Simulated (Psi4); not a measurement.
# CH4FGeN (SMILES [H]/N=[C](/F)[GeH3]) at CCSD/6-31G(d) (spherical functions)

What is the vertical ionisation energy of CH4FGeN at CCSD/6-31G* (spherical functions)? 

Program for the calculation: Psi4 1.11.

2 further runs of the same task are left out: 2 set aside as unsound or not needed. Runs told in other sessions of the task aren't counted.

## (1) The structure to begin with

CH4FGeN has 8 atoms, charge 0, and is taken as a singlet. As SMILES, `[H]/N=[C](/F)[GeH3]`. The shape is that of a PBE0-D4/def2-TZVP optimisation.

Bond lengths: N1–C2 1.246 Å, C2–F3 1.346 Å, C2–Ge4 1.978 Å, N1–H5 1.016 Å, Ge4–H6 1.532 Å, Ge4–H7 1.534 Å, Ge4–H8 1.532 Å. Angles: N1–C2–F3 117.4°, N1–C2–Ge4 131.1°, F3–C2–Ge4 111.5°, C2–N1–H5 111.2°, C2–Ge4–H6 108.9°, C2–Ge4–H7 106.6°, C2–Ge4–H8 108.9°, H6–Ge4–H7 111.0°, H6–Ge4–H8 110.4°, H7–Ge4–H8 111.0°.

## (2) A single-point energy at CCSD/6-31G(d) (spherical functions)

The input, input.dat:

```
memory 2.2 GB

molecule mol {
  0 1
  N      3.58273176     0.42008612    -0.65856955
  C      1.71606029     0.05158952     0.72867839
  F      2.14937449    -0.24018419     3.21706975
  Ge    -1.92733167    -0.19615357    -0.06708528
  H      3.05606509     0.61491688    -2.49424951
  H     -3.33763428     1.90276523     1.34227247
  H     -2.17261813     0.13530439    -2.93644543
  H     -2.89260378    -2.79603877     0.76288244
  units bohr
  symmetry c1
  no_reorient
  no_com
}

set {
  basis 6-31G*
  puream true
  e_convergence 1e-09
  d_convergence 1e-08
  scf_type pk
  num_frozen_docc 12
}

e_tot, wfn = energy("ccsd", return_wfn=True)
```

Started as:

```bash
$ psi4 -i input.dat -o output.dat -n 1
```

output.dat:

```text
[...]
  Running in c1 symmetry.
[...]
  Nuclear repulsion =  257.992180007590889
[...]
  Multiplicity = 1
[...]
  Nalpha       = 29
  Nbeta        = 29
[...]
    Number of basis functions: 82
[...]
   @RHF iter   1: -2267.89373640559006   -3.31193e+00   2.88411e-02 DIIS/ADIIS
[...]
   @RHF iter  13: -2269.11691244581289   -5.45697e-12   5.38455e-09 DIIS
[...]
    Orbital Energies [Eh]
    ---------------------
    Doubly Occupied:
       1A   -405.271514     2A    -52.208627     3A    -46.298665
       4A    -46.298521     5A    -46.298505     6A    -26.306119
       7A    -15.569518     8A    -11.364076     9A     -7.235336
      10A     -5.209929    11A     -5.209434    12A     -5.209250
      13A     -1.663553    14A     -1.662010    15A     -1.661593
      16A     -1.658214    17A     -1.658034    18A     -1.625971
      19A     -1.229014    20A     -0.858355    21A     -0.783988
      22A     -0.707854    23A     -0.689674    24A     -0.654501
      25A     -0.563781    26A     -0.503144    27A     -0.497610
      28A     -0.445657    29A     -0.426627
[...]
  @RHF Final Energy: -2269.11691244581289
   => Energetics <=
    Nuclear Repulsion Energy =            257.9921800075908891
    One-Electron Energy =               -3674.6800336806973064
    Two-Electron Energy =                1147.5709412272933605
    Total Energy =                      -2269.1169124458128863
[...]
 Multipole Moments:
 ------------------------------------------------------------------------------------
     Multipole            Electronic (a.u.)      Nuclear  (a.u.)        Total (a.u.)
 ------------------------------------------------------------------------------------
 L = 1.  Multiply by 2.5417464519 to convert [e a0] to [Debye]
 Dipole X            :         11.1211850          -12.3015501           -1.1803650
 Dipole Y            :          5.3142779           -5.3314843           -0.0172064
 Dipole Z            :        -23.9742849           23.2434423           -0.7308426
 Magnitude           :                                                    1.3884123
[...]
      * MP2 total energy                      = -2269.815172130604878
[...]
      * CCSD total energy                     = -2269.831304039553288
[...]
```

It took 20 s on 1 thread of AMD EPYC 7R43 (Zen 3), shared host; peak memory 0.44 GiB.

## (3) The doublet cation at the same level

The input, run.py:

```python
import psi4

psi4.set_memory(2200000000)
psi4.set_num_threads(1)
psi4.core.set_output_file('ch4fgen.out', False)

geom = psi4.geometry("""
1 2
N
C 1 1.246064
F 2 1.345504 1 117.35015
Ge 2 1.977801 1 131.12572 3 179.97709
H 1 1.015835 2 111.20808 3 179.99373
H 4 1.531939 2 108.85543 1 -119.12724
H 4 1.533999 6 110.96278 2 -117.00607
H 4 1.531874 6 110.43461 7 -123.51613
symmetry c1
""")

options = {'basis': '6-31G*', 'reference': 'uhf', 'puream': True, 'e_convergence': 1e-09, 'd_convergence': 1e-08, 'scf_type': 'pk', 'num_frozen_docc': 12, 'maxiter': 100}
psi4.set_options(options)

e, wfn = psi4.energy("ccsd", molecule=geom, return_wfn=True)
print('E =', round(e, 9))
for k, v in sorted(psi4.core.scalar_variables().items()):
    print(f'{k:45s} {v:18.10f}')
```

Started as:

```bash
$ python run.py
```

ch4fgen.out:

```text
[...]
  Running in c1 symmetry.
[...]
  Nuclear repulsion =  257.992174955885957
[...]
  Multiplicity = 2
[...]
  Nalpha       = 29
  Nbeta        = 28
[...]
    Number of basis functions: 82
[...]
   @UHF iter   1: -2267.58902831113028   -3.00722e+00   2.85697e-02 DIIS/ADIIS
[...]
   @UHF iter  21: -2268.77212746375199   -1.09139e-11   8.91593e-09 DIIS
[...]
   @S^2 Observed:                8.138759784E-01
[...]
    Orbital Energies [Eh]
    ---------------------
    Alpha Occupied:
       1A   -405.472340     2A    -52.409400     3A    -46.500265
       4A    -46.498879     5A    -46.498824     6A    -26.573497
       7A    -15.964095     8A    -11.660938     9A     -7.436288
      10A     -5.413734    11A     -5.408709    12A     -5.408403
      13A     -1.887666    14A     -1.867312    15A     -1.862022
      16A     -1.861551    17A     -1.857292    18A     -1.857252
      19A     -1.598235    20A     -1.150497    21A     -1.062635
      22A     -1.008034    23A     -0.941144    24A     -0.922668
      25A     -0.900265    26A     -0.817090    27A     -0.738215
      28A     -0.680019    29A     -0.677704
    Alpha Virtual:
[...]
  @UHF Final Energy: -2268.77212746375199
   => Energetics <=
    Nuclear Repulsion Energy =            257.9921749558859574
    One-Electron Energy =               -3660.8608167528968806
    Two-Electron Energy =                1134.0965143332591651
    Total Energy =                      -2268.7721274637519855
  UHF NO Occupations:
  HONO-2 :   27  A 1.9960784
  HONO-1 :   28  A 1.9733859
  HONO-0 :   29  A 1.0000000
  LUNO+0 :   30  A 0.0266141
  LUNO+1 :   31  A 0.0039216
[...]
 Multipole Moments:
 ------------------------------------------------------------------------------------
     Multipole            Electronic (a.u.)      Nuclear  (a.u.)        Total (a.u.)
 ------------------------------------------------------------------------------------
 L = 1.  Multiply by 2.5417464519 to convert [e a0] to [Debye]
 Dipole X            :          0.0004547           -0.0006345           -0.0001797
 Dipole Y            :          1.9665268           -1.7103004            0.2562264
 Dipole Z            :          3.1578784           -4.7617152           -1.6038368
 Magnitude           :                                                    1.6241750
[...]
      * MP2 total energy                      = -2269.430643392266120
[...]
      * CCSD total energy                     = -2269.461217565792595
```

On the terminal:

```text
E = -2269.461217566
CC D1 DIAGNOSTIC                                    0.0000000000
CC D2 DIAGNOSTIC                                    0.0000000000
CC NEW D1 DIAGNOSTIC                                0.0000000000
CC T1 DIAGNOSTIC                                    0.0454267243
CCSD CORRELATION ENERGY                            -0.6890901020
CCSD DOUBLES ENERGY                                -0.6890901020
CCSD ITERATIONS                                    25.0000000000
CCSD OPPOSITE-SPIN CORRELATION ENERGY              -0.5194198849
CCSD SAME-SPIN CORRELATION ENERGY                  -0.1696702172
CCSD SINGLES ENERGY                                -0.0000000000
CCSD TOTAL ENERGY                               -2269.4612175658
CURRENT CORRELATION ENERGY                         -0.6890901020
CURRENT ENERGY                                  -2269.4612175658
CURRENT REFERENCE ENERGY                        -2268.7721274638
DD SOLVATION ENERGY                                 0.0000000000
HF KINETIC ENERGY                                2268.0565850841
HF POTENTIAL ENERGY                             -4536.8287125478
HF TOTAL ENERGY                                 -2268.7721274638
HF VIRIAL RATIO                                     2.0003154870
MP2 CORRELATION ENERGY                             -0.6585159285
MP2 DOUBLES ENERGY                                 -0.6585159285
MP2 OPPOSITE-SPIN CORRELATION ENERGY               -0.4716143088
MP2 SAME-SPIN CORRELATION ENERGY                   -0.1869016197
MP2 SINGLES ENERGY                                 -0.0000000000
MP2 TOTAL ENERGY                                -2269.4306433923
NUCLEAR REPULSION ENERGY                          257.9921749559
ONE-ELECTRON ENERGY                             -3660.8608167529
PCM POLARIZATION ENERGY                             0.0000000000
PE ENERGY                                           0.0000000000
SCF ITERATION ENERGY                            -2268.7721274638
SCF ITERATIONS                                     21.0000000000
SCF TOTAL ENERGY                                -2268.7721274638
TWO-ELECTRON ENERGY                              1134.0965143333
```

Run time: 65 s. Hardware: 1 thread of AMD EPYC 7R43 (Zen 3), shared host; peak memory 0.47 GiB.

## (4) Results

At CCSD/6-31G* (spherical functions), 12 core orbitals frozen:

```
                                                                  quantity           value
                                             singlet CH4FGeN: total energy  -2269.83130 Eh
                      singlet CH4FGeN: HOMO energy (Hartree–Fock orbitals)       -11.61 eV
                      singlet CH4FGeN: LUMO energy (Hartree–Fock orbitals)         3.38 eV
                    singlet CH4FGeN: HOMO–LUMO gap (Hartree–Fock orbitals)        14.99 eV
             singlet CH4FGeN: correlation energy (12 core orbitals frozen)      -714.4 mEh
                                            singlet CH4FGeN: T1 diagnostic           0.013
                                              doublet cation: total energy  -2269.46122 Eh
doublet cation: HOMO energy (Hartree–Fock orbitals) (highest over α and β)       -18.26 eV
 doublet cation: LUMO energy (Hartree–Fock orbitals) (lowest over α and β)        -7.15 eV
              doublet cation: correlation energy (12 core orbitals frozen)      -689.1 mEh
                         doublet cation: ⟨S²⟩ of the reference determinant           0.814
                                             doublet cation: T1 diagnostic           0.045
                        vertical ionisation energy (to the doublet cation)       10.071 eV
```

The vertical ionisation energy comes to 10.07 eV (972 kJ/mol). With no_com the log's rotational constants are taken about the origin, not the centre of mass, so they aren't the molecule's. The T1 diagnostic (doublet cation) of 0.045 is above the customary mark for such species, so a single reference may not serve.
